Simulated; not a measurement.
**Al5Co2Ni3: a trial structure relaxed**

The task: take a trial cell of Al5Co2Ni3 to zero force and stress.

Program: an electronic-structure code. Level of theory: DFT PBE, scalar-relativistic, plane waves, PAW. These are calculated values, not measurements.

3 further runs of the same task are left out: 2 that didn't finish, 1 set aside as unsound or not needed.

## 1. The system as given

Symmetry: P4/mmm, No. 123, tetragonal system. Conventional cell: a = 2.956 Å, b = 2.956 Å, c = 14.781 Å, α = 90.00°, β = 90.00°, γ = 90.00°. Al (site symmetry 4mm) is surrounded by 4 Ni at 2.56 Å and 4 Co at 2.56 Å. Al (site symmetry 4mm) has 4 Co at 2.56 Å and 4 Ni at 2.56 Å as nearest neighbours. Al (site symmetry 4/mmm) is surrounded by 8 Ni at 2.56 Å. Co (site symmetry 4mm) has 8 Al at 2.56 Å as nearest neighbours. Ni (site symmetry 4/mmm) has 8 Al at 2.56 Å as nearest neighbours. Ni (site symmetry 4mm) has 8 Al at 2.56 Å as nearest neighbours.

As a file:

```
CELL_PARAMETERS angstrom
2.95618 0.00000 0.00000
0.00000 2.95618 0.00000
0.00000 0.00000 14.78092
ATOMIC_POSITIONS crystal
Al 0.00000 0.00000 0.90000
Al 0.00000 0.00000 0.10000
Al 0.00000 0.00000 0.30000
Al 0.00000 0.00000 0.50000
Al 0.00000 0.00000 0.70000
Co 0.50000 0.50000 0.20000
Co 0.50000 0.50000 0.80000
Ni 0.50000 0.50000 0.00000
Ni 0.50000 0.50000 0.40000
Ni 0.50000 0.50000 0.60000
```

The start is an ordering of an alloy on its end members' structure types: elements ordered on the sites of the AlNi type, Ni/Co on Ni (P4/mmm, No. 123).

## 2. Probe: one point on a coarse mesh

input.yaml reads:

```yaml
crystal:
  lattice:
    - [2.95618471, 0.0, 0.0]
    - [0.0, 2.95618471, 0.0]
    - [0.0, 0.0, 14.78092353]
  atoms:
    - { symbol: Al, position: [0.0, 0.0, 0.9] }
    - { symbol: Al, position: [0.0, 0.0, 0.1] }
    - { symbol: Al, position: [0.0, 0.0, 0.3] }
    - { symbol: Al, position: [0.0, 0.0, 0.5] }
    - { symbol: Al, position: [0.0, 0.0, 0.7] }
    - { symbol: Co, position: [0.5, 0.5, 0.2], spin: 3.0 }
    - { symbol: Co, position: [0.5, 0.5, 0.8], spin: 3.0 }
    - { symbol: Ni, position: [0.5, 0.5, 0.0], spin: 2.0 }
    - { symbol: Ni, position: [0.5, 0.5, 0.4], spin: 2.0 }
    - { symbol: Ni, position: [0.5, 0.5, 0.6], spin: 2.0 }
basis:
  ecutwfc: 420
kpoints:
  mp_grid: { grid: [6, 6, 2] }
hamiltonian:
  xc: pbe
scf:
  occupations: { method: gaussian, width: 0.1 }
  lower_state_search: "off"
output:
  forces: true
  stress: true
  eigenvalues: true
  populations: true
magnetization:
  spin_polarized: true
```

On the command line:

```sh
$ dft run input.yaml --threads 4 --pin off --max-ram 8192MiB --backend cpu --events-out ev --progress --plain --runs-dir out
```

Standard output, cut to the lines that bear on the results:

```text
Warning: RAYON_NUM_THREADS=4 ignored (pool sized by the plan → 4); use --threads N
[...]
Pseudopotentials: kind: paw
Pseudopotential: Al, paw, valence charge 3, recommended cutoff 420 eV (normal), Al.paw
Pseudopotential: Co, paw, valence charge 17, recommended cutoff 420 eV (normal), Co.paw
Pseudopotential: Ni, paw, valence charge 18, recommended cutoff 420 eV (normal), Ni.paw
Functional definition: PBE
[...]
Crystal: 10 atoms, lattice volume = 129.171 Å³
Basis set: ecut = 420 eV, 2453 PW (Γ), exchange–correlation on 40×40×200 points (8 copies of the dense FFT grid, shifted against one another)
Bands: 69, of which v1, the nominal top of the filled ones, is band 52 counted from 1 (51 counted from 0)
[...]
  atom   7  Co     0.00000000     0.00000000     0.06920749
  atom   8  Ni     0.00000000    -0.00000000     0.00000000
[...]
--- Stress (GPa, compression-positive) ---
      -11.195939       0.000000       0.000000
        0.000000     -11.195939       0.000000
        0.000000       0.000000     -10.435343
  P = ⅓ Tr σ = -10.9424 GPa (-109.424 kbar)
--- Band table (eV; the first three rows and the last of 40) ---
[...]
--- Löwdin populations: 10 sites ---
  site symbol       q [e]    m [muB]
     0     Al      3.2780    -0.0219
     1     Al      3.2780    -0.0219
     2     Al      3.2783    -0.0249
     3     Al      3.3155     0.0022
     4     Al      3.2783    -0.0249
     5     Co     16.5892     0.4897
     6     Co     16.5892     0.4897
     7     Ni     17.5045     0.0349
     8     Ni     17.5030     0.0119
     9     Ni     17.5030     0.0119
  spilling = 0.008574 (of n_electrons = 103.000000)
```

Wall time 14 s (4 threads of AMD EPYC 7R43 (Zen 3), shared host); peak memory 0.73 GiB.

Per atom:

```
atom  moment in the atom's sphere (μB)  Löwdin electrons
 Al1                             -0.01              3.28
 Al2                             -0.01              3.28
 Al3                             -0.01              3.28
 Al4                              0.00              3.32
 Al5                             -0.01              3.28
 Co6                              0.49             16.59
 Co7                              0.49             16.59
 Ni8                              0.04             17.50
 Ni9                              0.01             17.50
Ni10                              0.01             17.50
```

The Löwdin counts miss 0.88 of the 103 electrons, which the atomic orbitals do not span, so they are no charges.

Read-out: pressure -10.9 GPa, largest force 0.39 eV/Å, gap on this mesh none (metal). A guess like this is first relaxed loosely on the coarse mesh.

## 3. Rough relaxation on the coarse mesh

Edit input.yaml of step 2 so:

```diff
@@ -32 +32,6 @@
   spin_polarized: true
+relax:
+  adjacent_minimum: "off"
+  f_tol: 0.04
+  max_steps: 70
+  cell: { stress_tol: 0.4 }
```

On the command line:

```sh
$ dft run input.yaml --threads 4 --pin off --max-ram 8192MiB --backend cpu --events-out ev --progress --plain --runs-dir out
```

Standard output:

```text
Warning: RAYON_NUM_THREADS=4 ignored (pool sized by the plan → 4); use --threads N
Engine: dft, x86_64-unknown-linux-gnu
Pseudopotentials: kind: paw
Pseudopotential: Al, paw, valence charge 3, recommended cutoff 420 eV (normal), Al.paw
Pseudopotential: Co, paw, valence charge 17, recommended cutoff 420 eV (normal), Co.paw
Pseudopotential: Ni, paw, valence charge 18, recommended cutoff 420 eV (normal), Ni.paw
Functional definition: PBE
  parameter kappa = 0.804
  parameter beta = 0.06672455060314922
  exchange = pbe_x(kappa = kappa, mu = beta*pi^2/3)
  correlation = pbe_c(beta = beta)
Crystal: 10 atoms, lattice volume = 129.171 Å³
Basis set: ecut = 420 eV, 2453 PW (Γ), exchange–correlation on 40×40×200 points (8 copies of the dense FFT grid, shifted against one another)
Bands: 69, of which v1, the nominal top of the filled ones, is band 52 counted from 1 (51 counted from 0)
Symmetry: 16 space group operations
Space group: P4/mmm (ITA 123), of the structure as read, at distance tolerance 5.1e-5 Å
Magnetic group: BNS 123.339 (UNI 999), of the structure as read, at distance tolerance 5.1e-5 Å
k-points: 20 of 72
Non-local potential: Al, projectors of the file, l = 0: 2, l = 1: 2, l = 2: 1
Non-local potential: Co, projectors of the file, l = 0: 3, l = 1: 2, l = 2: 3, l = 3: 1
Non-local potential: Ni, projectors of the file, l = 0: 3, l = 1: 2, l = 2: 3, l = 3: 1
PAW form: soft (Blöchl's): semilocal exchange-correlation on the pseudo side does not see the compensation charge
PAW one-centre angular grid: Al, 110 points (default); XC on 64 Gauss nodes
PAW one-centre angular grid: Co, 590 points (default); XC on 64 Gauss nodes
PAW one-centre angular grid: Ni, 590 points (default); XC on 64 Gauss nodes
Initial density: superposition of atomic densities (chi_scale 0.1, normalization cell)
Starting moments: Σ|m| = 12 μB on 5 of 10 sites
Initial wavefunctions: pseudopotential atomic-orbital guess
Functional: x = pbe(κ = 0.804, μ = 0.2195149727645171), c = pbe(β = 0.06672455060314922)
SCF iter   1: F=—  HF=-30463.438936 eV  |F-HF|=—  |Δ(HF+E_count)|=         —  Δρ=1.86e-1 (↑9.25e-2 ↓1.86e-1)  dr2=1.29e1  dr2_m=2.25e1  M=3.196 μB ∫|m|=4.530 μB  β_m=0.30  ethr=3.10e-3  ⟨swp⟩=7.2  Hψ=11107  notcnv=0  defer=9
preconditioner: auto → Kerker (q_TF=auto, 2.627 Å⁻¹)  [metal: Δε(μ)=0.020 eV  Ē_g=8.059 eV  σ=0.100 eV  W_gap=0.11  n_scr=40 (ndim 8)  ℏωp=25.9 eV  f_vac=0.000  D(μ)=5.25/eV (n_scr^D=40)]
spin=Collinear: Kerker preconditioning applied to the charge; magnetization (m = ρ↑ − ρ↓) channel mixes plain (no charge-response kernel on spin).
SCF iter   2: F=—  HF=-30462.538763 eV  |F-HF|=—  |Δ(HF+E_count)|=   9.00e-1  Δρ=1.33e-1 (↑1.33e-1 ↓1.02e-1)  dr2=2.07e0  dr2_m=1.58e1  M=4.296 μB ∫|m|=5.823 μB  β_m=0.30  ethr=3.10e-3  ⟨swp⟩=2.7  Hψ=4757  notcnv=0  defer=329
Mixer restart at iter 2: flushing history
spin-set hold released at iteration 2 (the charge has settled, or the pull on large starting moments outlasts its swing): the magnetisation degrees of freedom join the quasi-Newton model from the next iteration; the mixer history was flushed
SCF iter   3: F=—  HF=-30463.420089 eV  |F-HF|=—  |Δ(HF+E_count)|=   8.81e-1  Δρ=1.19e-1 (↑8.98e-2 ↓1.19e-1)  dr2=5.45e0  dr2_m=1.25e1  M=3.323 μB ∫|m|=4.762 μB  β_m=0.65  ethr=2.01e-3  ⟨swp⟩=2.2  Hψ=4335  notcnv=0  defer=331
SCF iter   4: F=—  HF=-30465.351451 eV  |F-HF|=—  |Δ(HF+E_count)|=    1.93e0  Δρ=1.01e-1 (↑8.11e-2 ↓1.01e-1)  dr2=2.69e1  dr2_m=3.52e0  M=3.150 μB ∫|m|=4.281 μB  β_m=0.77  ethr=2.01e-3  ⟨swp⟩=3.1  Hψ=4523  notcnv=0  defer=326
SCF iter   5: F=—  HF=-30475.864658 eV  |F-HF|=—  |Δ(HF+E_count)|=    1.05e1  Δρ=2.18e-1 (↑2.06e-1 ↓2.18e-1)  dr2=2.05e2  dr2_m=6.06e-1  M=0.864 μB ∫|m|=1.350 μB  β_m=0.47  ethr=2.01e-3  ⟨swp⟩=4.0  Hψ=6864  notcnv=0  defer=313  recentre
SCF iter   6: F=—  HF=-30464.810609 eV  |F-HF|=—  |Δ(HF+E_count)|=    1.11e1  Δρ=3.40e-2 (↑3.40e-2 ↓2.53e-2)  dr2=2.17e0  dr2_m=5.13e-1  M=1.625 μB ∫|m|=2.464 μB  β_m=0.69  ethr=2.01e-3  ⟨swp⟩=3.9  Hψ=6977  notcnv=0  defer=315
SCF iter   7: F=—  HF=-30464.781221 eV  |F-HF|=—  |Δ(HF+E_count)|=   2.94e-2  Δρ=1.02e-2 (↑3.91e-3 ↓1.02e-2)  dr2=2.56e-1  dr2_m=2.66e-2  M=1.104 μB ∫|m|=1.616 μB  β_m=0.66  ethr=2.01e-3  ⟨swp⟩=2.0  Hψ=3645  notcnv=0  defer=321
SCF iter   8: F=—  HF=-30464.811359 eV  |F-HF|=—  |Δ(HF+E_count)|=   3.01e-2  Δρ=1.25e-2 (↑1.13e-2 ↓1.25e-2)  dr2=7.45e-1  dr2_m=5.93e-3  M=0.993 μB ∫|m|=1.410 μB  β_m=0.45  ethr=2.49e-4  ⟨swp⟩=2.0  Hψ=3661  notcnv=0  defer=322  recentre
SCF iter   9: F=—  HF=-30464.780843 eV  |F-HF|=—  |Δ(HF+E_count)|=   3.05e-2  Δρ=6.36e-3 (↑2.18e-3 ↓6.36e-3)  dr2=1.41e-1  dr2_m=8.04e-3  M=0.972 μB ∫|m|=1.378 μB  β_m=0.49  ethr=2.49e-4  ⟨swp⟩=2.0  Hψ=3651  notcnv=0  defer=322
SCF iter  10: F=—  HF=-30464.779949 eV  |F-HF|=—  |Δ(HF+E_count)|=   8.94e-4  Δρ=2.76e-3 (↑2.04e-3 ↓2.76e-3)  dr2=9.82e-3  dr2_m=6.00e-3  M=0.906 μB ∫|m|=1.231 μB  β_m=0.44  ethr=1.36e-4  ⟨swp⟩=1.1  Hψ=2993  notcnv=0  defer=322
SCF iter  11: F=—  HF=-30464.780890 eV  |F-HF|=—  |Δ(HF+E_count)|=   9.40e-4  Δρ=1.91e-3 (↑7.51e-4 ↓1.91e-3)  dr2=7.67e-3  dr2_m=1.75e-3  M=0.917 μB ∫|m|=1.262 μB  β_m=0.57  ethr=9.53e-6  ⟨swp⟩=1.5  Hψ=2599  notcnv=0  defer=322
SCF iter  12: F=—  HF=-30464.780987 eV  |F-HF|=—  |Δ(HF+E_count)|=   9.71e-5  Δρ=7.48e-4 (↑3.20e-4 ↓7.48e-4)  dr2=1.01e-3  dr2_m=2.09e-4  M=0.897 μB ∫|m|=1.252 μB  β_m=0.64  ethr=7.44e-6  ⟨swp⟩=1.6  Hψ=2774  notcnv=0  defer=322
SCF iter  13: F=—  HF=-30464.781201 eV  |F-HF|=—  |Δ(HF+E_count)|=   2.14e-4  Δρ=5.68e-4 (↑4.15e-4 ↓5.68e-4)  dr2=1.15e-3  dr2_m=9.00e-5  M=0.903 μB ∫|m|=1.255 μB  β_m=0.56  ethr=9.79e-7  ⟨swp⟩=2.0  Hψ=3320  notcnv=0  defer=322
SCF iter  14: F=—  HF=-30464.781201 eV  |F-HF|=—  |Δ(HF+E_count)|=   5.17e-7  Δρ=3.75e-4 (↑2.15e-4 ↓3.75e-4)  dr2=4.01e-4  dr2_m=1.00e-5  M=0.905 μB ∫|m|=1.262 μB  β_m=0.72  ethr=9.79e-7  ⟨swp⟩=1.9  Hψ=2701  notcnv=0  defer=322
SCF iter  15: F=—  HF=-30464.781227 eV  |F-HF|=—  |Δ(HF+E_count)|=   2.61e-5  Δρ=4.36e-4 (↑4.36e-4 ↓3.72e-4)  dr2=1.10e-3  dr2_m=6.19e-6  M=0.904 μB ∫|m|=1.261 μB  β_m=0.51  ethr=3.89e-7  ⟨swp⟩=2.0  Hψ=3275  notcnv=0  defer=322  recentre
SCF iter  16: F=—  HF=-30464.781199 eV  |F-HF|=—  |Δ(HF+E_count)|=   2.76e-5  Δρ=1.51e-4 (↑1.46e-4 ↓1.51e-4)  dr2=1.32e-4  dr2_m=4.48e-6  M=0.905 μB ∫|m|=1.263 μB  β_m=0.46  ethr=3.89e-7  ⟨swp⟩=2.0  Hψ=3111  notcnv=0  defer=322
SCF iter  17: F=—  HF=-30464.781190 eV  |F-HF|=—  |Δ(HF+E_count)|=   8.94e-6  Δρ=6.70e-5 (↑5.50e-5 ↓6.70e-5)  dr2=1.72e-5  dr2_m=8.18e-7  M=0.905 μB ∫|m|=1.265 μB  β_m=0.52  ethr=1.28e-7  ⟨swp⟩=1.5  Hψ=2515  notcnv=0  defer=322
SCF iter  18: F=—  HF=-30464.781220 eV  |F-HF|=—  |Δ(HF+E_count)|=   2.96e-5  Δρ=3.69e-5 (↑3.69e-5 ↓2.71e-5)  dr2=8.31e-6  dr2_m=1.04e-7  M=0.905 μB ∫|m|=1.266 μB  β_m=0.49  ethr=1.67e-8  ⟨swp⟩=1.9  Hψ=2954  notcnv=0  defer=322
SCF iter  19: F=—  HF=-30464.781219 eV  |F-HF|=—  |Δ(HF+E_count)|=   3.05e-7  Δρ=1.67e-5 (↑1.67e-5 ↓1.60e-5)  dr2=2.13e-6  dr2_m=1.45e-8  M=0.905 μB ∫|m|=1.266 μB  β_m=0.48  ethr=8.07e-9  ⟨swp⟩=1.0  Hψ=2446  notcnv=0  defer=322
SCF iter  20: F=—  HF=-30464.781219 eV  |F-HF|=—  |Δ(HF+E_count)|=   8.46e-8  Δρ=5.75e-6 (↑5.75e-6 ↓4.55e-6)  dr2=1.12e-7  dr2_m=3.96e-9  M=0.905 μB ∫|m|=1.266 μB  β_m=0.68  ethr=2.06e-9  ⟨swp⟩=1.1  Hψ=2441  notcnv=0  defer=322
SCF iter  21: F=-30464.781219 eV  HF=-30464.781219 eV  |F-HF|=2.41e-8  |Δ(HF+E_count)|=   3.14e-9  Δρ=2.91e-6 (↑2.91e-6 ↓2.13e-6)  dr2=2.65e-8  dr2_m=5.70e-10  M=0.905 μB ∫|m|=1.266 μB  ethr=9.71e-11  ⟨swp⟩=9.9  Hψ=11191  notcnv=0
SCF 1 converged in 21 iterations: F = -30464.781219 eV  dr2 = 2.65e-8
relax step   1: F+E_penalty+E_count = -30464.78121928 eV  Δ(F+E_penalty+E_count) = +0.000e0 eV  max|allowed force component| = 3.901e-1 eV/Å  Δτ_max = 0.0000 Å  P = -10.942 GPa  Ω = 129.171 Å³  (21 SCF iters, dr2 threshold 1.00e-7 eV, accepted)
[... 27 lines left out ...]
relax step   2: F+E_penalty+E_count = -30465.14846976 eV  Δ(F+E_penalty+E_count) = -3.673e-1 eV  max|allowed force component| = 1.076e-1 eV/Å  Δτ_max = 0.0384 Å  P = -3.187 GPa  Ω = 121.854 Å³  energy of the carried Pulay correction = +3.453e-3 eV  (15 SCF iters, dr2 threshold 1.00e-6 eV, accepted)
[... 24 lines left out ...]
relax step   3: F+E_penalty+E_count = -30465.18139498 eV  Δ(F+E_penalty+E_count) = -3.293e-2 eV  max|allowed force component| = 2.451e-2 eV/Å  Δτ_max = 0.0180 Å  P = +0.640 GPa  Ω = 118.973 Å³  energy of the carried Pulay correction = +4.868e-3 eV  (14 SCF iters, dr2 threshold 1.00e-6 eV, accepted)
[... 18 lines left out ...]
relax step   4: F+E_penalty+E_count = -30465.18308641 eV  Δ(F+E_penalty+E_count) = -1.691e-3 eV  max|allowed force component| = 1.066e-2 eV/Å  Δτ_max = 0.0017 Å  P = +0.105 GPa  Ω = 119.345 Å³  energy of the carried Pulay correction = +4.684e-3 eV  (11 SCF iters, dr2 threshold 1.00e-6 eV, accepted)
[... 14 lines left out ...]
relax step   5: F+E_penalty+E_count = -30465.17920760 eV  Δ(F+E_penalty+E_count) = +3.879e-3 eV  max|allowed force component| = 1.075e-2 eV/Å  Δτ_max = 0.0000 Å  P = +0.088 GPa  Ω = 119.345 Å³  stress off target by 3.29e-1 GPa  SCF on the basis re-selected at this cell (its energy is not comparable with the rows above)  (8 SCF iters)
basis re-selected at this cell: Δ(F+E_penalty+E_count) = +3.879e-3 eV, ΔP = -0.017 GPa vs the last step (what re-selecting the basis moved, of the pressure what is left beyond the Pulay correction that the steps carried, after the strain that the cell walked since its last selection, with what the two solves' SCF thresholds leave and, on support functions, any second-order correction that the steps lacked; it is no measure of the basis error at this ecutwfc). This SCF's stress stands 3.29e-1 GPa from its target on what of the cell is left free (relax.cell.stress_tol is 4.00e-1 GPa) and its largest allowed force component is 1.08e-2 eV/Å (relax.f_tol is 4.00e-2 eV/Å): within both
SCF converged after 8 iterations
Magnetization: 0.7538 μB (51.8769 up, 51.1231 down)
Absolute magnetization: 1.0607 μB (∫|ρ↑−ρ↓|, with the PAW one-centre terms)
Spin contamination: 0.0735 ħ² per cell (⟨S²⟩ above its minimum at these occupations)
Per-site moments (μB) at R_I (Å): [(-0.009294716864638747, 1.017314383388631), (-0.009294716864638742, 1.017314383388631), (-0.009945363455657403, 1.0220881890320708), (-0.0005116477588439653, 1.0349896741145967), (-0.009945363455657365, 1.0220881890320712), (0.42039540229380357, 1.017314383388631), (0.42039540229380346, 1.017314383388631), (0.03694498050735601, 1.0331819067392867), (0.0014138843625160038, 1.0349896741145967), (0.0014138843625160242, 1.0349896741145972)]
Free energy (F): -30465.179208 eV
Harris-Foulkes:  -30465.179208 eV  (|F-HF|=1.71e-9)
Internal energy: -30465.156628 eV  (E = F + TS)
E sigma→0 (E₀):  -30465.167918 eV
Entropy (-TS):   -0.022580 eV (-2.258 meV/atom)
Fermi energy:    14.040267 eV
--- Per-component energies (eV) ---
  E_band       = -1592.595944
  E_kinetic    = 1897.762646
  E_local      = -20767.133731  (includes V_loc(G=0)·N_el)
  E_nonlocal   = 2876.659425
  E_hartree    = 8947.331566
  E_xc         = -779.477128
  E_vxc        = -894.382580  (∫ρ·V_xc dr)
  E_paw        = -10271.840864  (= ΣΔE_a)
  E_vpaw       = -2600.163339  (= ΣTr[D̂ρ^β])
  E_aug_tail   = 0.001494  (compensation charges beyond the density's cutoff)
  E_ewald      = -12368.460035
  E_smearing   = -0.022580  (= −TS)
  E_closure    = -0.000000  (closes the sum)
  Σ components = -30465.179208   (vs F -30465.179208, Δ=0.00e0)
--- Forces (eV/Å), atoms counted from 1 ---
  atom   1  Al     0.00000000     0.00000000     0.00436517
  atom   2  Al     0.00000000     0.00000000    -0.00436517
  atom   3  Al     0.00000000     0.00000000    -0.00107253
  atom   4  Al     0.00000000    -0.00000000     0.00000000
  atom   5  Al     0.00000000     0.00000000     0.00107253
  atom   6  Co     0.00000000     0.00000000     0.00541871
  atom   7  Co     0.00000000     0.00000000    -0.00541871
  atom   8  Ni     0.00000000    -0.00000000     0.00000000
  atom   9  Ni    -0.00000000     0.00000000    -0.01075127
  atom  10  Ni    -0.00000000     0.00000000     0.01075127
  max |Σ_I F_I| component: 2.55e-27 eV/Å
--- Stress (GPa, compression-positive) ---
       -0.032245       0.000000       0.000000
        0.000000      -0.032245       0.000000
        0.000000       0.000000       0.328571
  P = ⅓ Tr σ = 0.0880 GPa (0.880 kbar)
--- Band table (eV; the first three rows and the last of 40) ---
  k-point 0 ↑: bands = ["-89.4220", "-89.3543", "-89.3539", "-80.8409", "-80.8409", "-49.8616", "-49.8056", "-49.8056", "-49.7690", "-49.7690", "-49.7685", "-49.7685", "-49.7399", "-49.7321", "-44.1611", "-44.1611", "-44.1611", "-44.1611", "-44.0943", "-44.0942", "2.9382", "3.6111", "3.6944", "5.6902", "5.7071", "8.6218", "8.6733", "10.5458", "10.6508", "10.7861", "10.8099", "10.8897", "10.9807", "11.2285", "11.2715", "11.9200", "11.9200", "11.9489", "11.9489", "12.2134", "12.2134", "12.4647", "12.4884", "12.5226", "12.7314", "12.7314", "12.8560", "12.8560", "13.2001", "13.2017", "13.4683", "13.7083", "15.6008", "15.6768", "19.1339", "19.8618", "19.8618", "20.7559", "20.7559", "20.7927", "20.7927", "22.1114", "22.1575", "22.2705", "22.2898", "22.4087", "22.4373", "23.0879", "23.0879"]
[... 3 lines left out ...]
--- Relaxed structure (4 steps of the walk, 4 accepted, 1 SCFs on fresh bases) ---
  F+E_penalty+E_count = -30465.17920760 eV   max|allowed force component| = 1.075e-2 eV/Å   (the final SCF, on the basis selected at the relaxed cell)
  cell:  # Å, volume = 119.3452 Å³
    - [2.8591150502542146, 4.505162657986849e-34, 0.0]
    - [4.505162657986849e-34, 2.8591150502542146, 0.0]
    - [0.0, 0.0, 14.599620947362178]
  atoms:
    - { symbol: Al, position: [1.8323205414958998e-36, -5.248834884493464e-36, 0.8987254457737224] }
    - { symbol: Al, position: [1.8323205414958998e-36, -6.330412981904238e-36, 0.10127455422627749] }
    - { symbol: Al, position: [9.21250050029883e-36, 1.8768561102128146e-36, 0.2961405131639234] }
    - { symbol: Al, position: [4.178708790467039e-35, -1.4410437591972964e-35, 0.49999999999999994] }
    - { symbol: Al, position: [9.21250050029883e-36, 1.8768561102128146e-36, 0.7038594868360764] }
    - { symbol: Co, position: [0.49999999999999994, 0.49999999999999994, 0.19801876935283233] }
    - { symbol: Co, position: [0.49999999999999994, 0.49999999999999994, 0.8019812306471675] }
    - { symbol: Ni, position: [0.49999999999999994, 0.49999999999999994, -3.66757249736446e-20] }
    - { symbol: Ni, position: [0.49999999999999994, 0.49999999999999994, 0.3982177768787107] }
    - { symbol: Ni, position: [0.49999999999999994, 0.49999999999999994, 0.6017822231212893] }
--- Löwdin populations: 10 sites ---
  site symbol       q [e]    m [muB]
     0     Al      3.2505    -0.0166
     1     Al      3.2505    -0.0166
     2     Al      3.2478    -0.0177
     3     Al      3.2983    -0.0028
     4     Al      3.2478    -0.0177
     5     Co     16.6270     0.4156
     6     Co     16.6270     0.4156
     7     Ni     17.5178     0.0297
     8     Ni     17.5173     0.0005
     9     Ni     17.5173     0.0005
  spilling = 0.008727 (of n_electrons = 103.000000)
```

Run time: 60 s. Hardware: 4 threads of AMD EPYC 7R43 (Zen 3), shared host; peak memory 0.75 GiB.

Step by step:

```csv
step,energy from step 1 (eV/cell),largest force component (eV/Å),pressure (GPa),volume (Å³)
1,0.0000,0.3901,-10.94,129.17
2,-0.3673,0.1076,-3.19,121.85
3,-0.4002,0.0245,0.64,118.97
4,-0.4019,0.0107,0.11,119.35
5,-0.3980,0.0108,0.09,119.35
```

Step 1 is the start. Step 5 repeats the geometry before it on a plane-wave basis chosen anew for that cell, so its energy need not be comparable with the rows above.

|  | before | after | change |
| --- | --- | --- | --- |
| a (Å) | 2.956 | 2.859 | -3.3 % |
| b (Å) | 2.956 | 2.859 | -3.3 % |
| c (Å) | 14.781 | 14.600 | -1.2 % |
| volume (Å³/atom) | 12.92 | 11.93 | -7.6 % |
| shortest distance (Å) | 2.560 | 2.466 | -3.7 % |
| space group (0.01 Å) | P4/mmm | P4/mmm | same |

The run keeps the 16 symmetry operations of the start, so it could not have lowered the symmetry.

Per atom:

```
atom  moment in the atom's sphere (μB)  Löwdin electrons
 Al1                             -0.01              3.25
 Al2                             -0.01              3.25
 Al3                             -0.01              3.25
 Al4                              0.00              3.30
 Al5                             -0.01              3.25
 Co6                              0.42             16.63
 Co7                              0.42             16.63
 Ni8                              0.04             17.52
 Ni9                              0.00             17.52
Ni10                              0.00             17.52
```

The Löwdin counts miss 0.90 of the 103 electrons, which the atomic orbitals do not span, so they are no charges.

(Continued in part 2 of 2.)
